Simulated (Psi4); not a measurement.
# RbNa (SMILES [Na][Rb]) at MP2/def2-SVP (core potential, sweep point 8)

What is the vertical ionisation energy of RbNa at MP2/def2-SVP (core potential, sweep point 8)? 

The results are computed with Psi4 1.11.

2 further runs of the same task are left out: 2 set aside as unsound or not needed.

### Step 1. The structure to begin with

The species is RbNa (2 atoms), meant as a singlet with charge 0. SMILES: `[Na][Rb]`. Geometry: relaxed at PBE0-D4/def2-TZVP.

Bond lengths: Na1–Rb2 3.700 Å.

### Step 2. A single-point energy at MP2/def2-SVP (core potential, sweep point 8)

narb.inp reads:

```
memory 1600 mb

molecule m {
  Na     0.000000     0.000000    -0.211020
  Rb     0.000000     0.000000     3.489100
  symmetry c1
}

set basis def2-SVP
set puream true
set scf_type pk
set num_frozen_docc 1
set mp2_type conv

result, w = energy('mp2', return_wfn=True)
print_variables()
```

Launch:

```console
psi4 narb.inp narb.out -n 1
```

narb.out:

```text
[...]
    !!!  WARNING: ECP capability is in beta. Please check occupations closely.  !!!
[...]
  Running in c1 symmetry.
[...]
  Nuclear repulsion =   14.158606709060788
[...]
  Multiplicity = 1
[...]
  Nalpha       = 10
  Nbeta        = 10
[...]
    Number of basis functions: 39
[...]
   @RHF iter   1:  -185.51909704281090   -6.10126e-01   4.49313e-03 ADIIS/DIIS
[...]
   @RHF iter  10:  -185.59148378101068   -3.21165e-12   3.58690e-09 DIIS
[...]
    Orbital Energies [Eh]
    ---------------------
    Doubly Occupied:
       1A    -40.448624     2A     -2.774106     3A     -1.578726
       4A     -1.496057     5A     -1.495802     6A     -1.495802
       7A     -0.810904     8A     -0.810904     9A     -0.810299
      10A     -0.141711
[...]
  @RHF Final Energy:  -185.59148378101068
   => Energetics <=
    Nuclear Repulsion Energy =             14.1586067090607877
    One-Electron Energy =                -295.7743141845712671
    Two-Electron Energy =                  96.0242236944998098
    Total Energy =                       -185.5914837810106519
[...]
 Multipole Moments:
 ------------------------------------------------------------------------------------
     Multipole            Electronic (a.u.)      Nuclear  (a.u.)        Total (a.u.)
 ------------------------------------------------------------------------------------
 L = 1.  Multiply by 2.5417464519 to convert [e a0] to [Debye]
 Dipole X            :         -0.0000000            0.0000000           -0.0000000
 Dipole Y            :         -0.0000000            0.0000000           -0.0000000
 Dipole Z            :         48.7415769          -47.1187869            1.6227901
 Magnitude           :                                                    1.6227901
[...]
	SCS-MP2 Total Energy (a.u.)        :  -185.66119199683305
	SOS-MP2 Total Energy (a.u.)        :  -185.65548935221773
	SCSN-MP2 Total Energy (a.u.)       :  -185.62159374457977
[...]
	SOS-PI-MP2 Total Energy (a.u.)     :  -185.66615694741890
[...]
	MP2 Total Energy (a.u.)            :  -185.66192969086259
[...]
```

Run time: 3.6 s. Hardware: 1 thread of Intel Xeon at 2.70GHz, shared host; peak memory 0.2 GiB.

### Step 3. The doublet cation at the same level

input.in reads:

```
memory 1600 mb

molecule m {
  1 2
  Na     0.000000     0.000000    -0.211020
  Rb     0.000000     0.000000     3.489100
  units angstrom
  symmetry c1
}

set reference uhf
set puream true
set scf_type pk
set num_frozen_docc 1
set mp2_type conv
set maxiter 100

e = energy('mp2/def2-SVP')
```

Launch:

```console
psi4 -i input.in -o input.out -n 1
```

input.out:

```text
[...]
    !!!  WARNING: ECP capability is in beta. Please check occupations closely.  !!!
[...]
  Running in c1 symmetry.
[...]
  Nuclear repulsion =   14.158606709060788
[...]
  Multiplicity = 2
[...]
  Nalpha       = 10
  Nbeta        = 9
[...]
    Number of basis functions: 39
[...]
   @UHF iter   1:  -185.41394405125789   -5.04973e-01   3.60840e-03 ADIIS/DIIS
[...]
   @UHF iter  11:  -185.46376243876455   -7.73070e-12   4.35736e-09 DIIS
[...]
   @S^2 Observed:                7.501120314E-01
[...]
    Orbital Energies [Eh]
    ---------------------
    Alpha Occupied:
       1A    -40.625851     2A     -2.952169     3A     -1.740977
       4A     -1.672716     5A     -1.672064     6A     -1.672064
       7A     -0.973868     8A     -0.972637     9A     -0.972637
      10A     -0.331684
    Alpha Virtual:
      11A     -0.112286    12A     -0.095857    13A     -0.095857
      14A     -0.071240    15A     -0.056095    16A     -0.056095
      17A     -0.050775    18A     -0.038377    19A     -0.038377
      20A     -0.027007    21A      0.006313    22A      0.006313
      23A      0.021032    24A      0.052710    25A      0.175792
[...]
  @UHF Final Energy:  -185.46376243876455
   => Energetics <=
    Nuclear Repulsion Energy =             14.1586067090607877
    One-Electron Energy =                -292.4323632405165085
    Two-Electron Energy =                  92.8099940926911557
    Total Energy =                       -185.4637624387645474
  UHF NO Occupations:
  HONO-2 :    8  A 1.9999911
  HONO-1 :    9  A 1.9999696
[...]
 Multipole Moments:
 ------------------------------------------------------------------------------------
     Multipole            Electronic (a.u.)      Nuclear  (a.u.)        Total (a.u.)
 ------------------------------------------------------------------------------------
 L = 1.  Multiply by 2.5417464519 to convert [e a0] to [Debye]
 Dipole X            :         -0.0000000            0.0000000           -0.0000000
 Dipole Y            :         -0.0000000            0.0000000           -0.0000000
 Dipole Z            :         46.4461485          -47.1187869           -0.6726384
 Magnitude           :                                                    0.6726384
[...]
	SCS-MP2 Total Energy (a.u.)        :  -185.51115608604215
	SOS-MP2 Total Energy (a.u.)        :  -185.50640903788491
	SCSN-MP2 Total Energy (a.u.)       :  -185.48882685303485
[...]
	SOS-PI-MP2 Total Energy (a.u.)     :  -185.51351680440499
[...]
	MP2 Total Energy (a.u.)            :  -185.51354241583661
[...]
```

Run time: 3.6 s. Hardware: 1 thread of Intel Xeon at 2.70GHz, shared host; peak memory 0.2 GiB.

### Step 4. Summary of results

At MP2/def2-SVP (core potential, sweep point 8), 1 core orbital frozen:

```
                                                                  quantity          value
                                                singlet RbNa: total energy  -185.66193 Eh
                         singlet RbNa: HOMO energy (Hartree–Fock orbitals)       -3.86 eV
                         singlet RbNa: LUMO energy (Hartree–Fock orbitals)        0.03 eV
                       singlet RbNa: HOMO–LUMO gap (Hartree–Fock orbitals)        3.89 eV
                  singlet RbNa: correlation energy (1 core orbital frozen)      -70.4 mEh
                                              doublet cation: total energy  -185.51354 Eh
doublet cation: HOMO energy (Hartree–Fock orbitals) (highest over α and β)       -9.03 eV
 doublet cation: LUMO energy (Hartree–Fock orbitals) (lowest over α and β)       -3.35 eV
                doublet cation: correlation energy (1 core orbital frozen)      -49.8 mEh
                         doublet cation: ⟨S²⟩ of the reference determinant          0.750
                        vertical ionisation energy (to the doublet cation)       4.038 eV
```

In words: The vertical ionisation energy comes to 4.04 eV (390 kJ/mol).
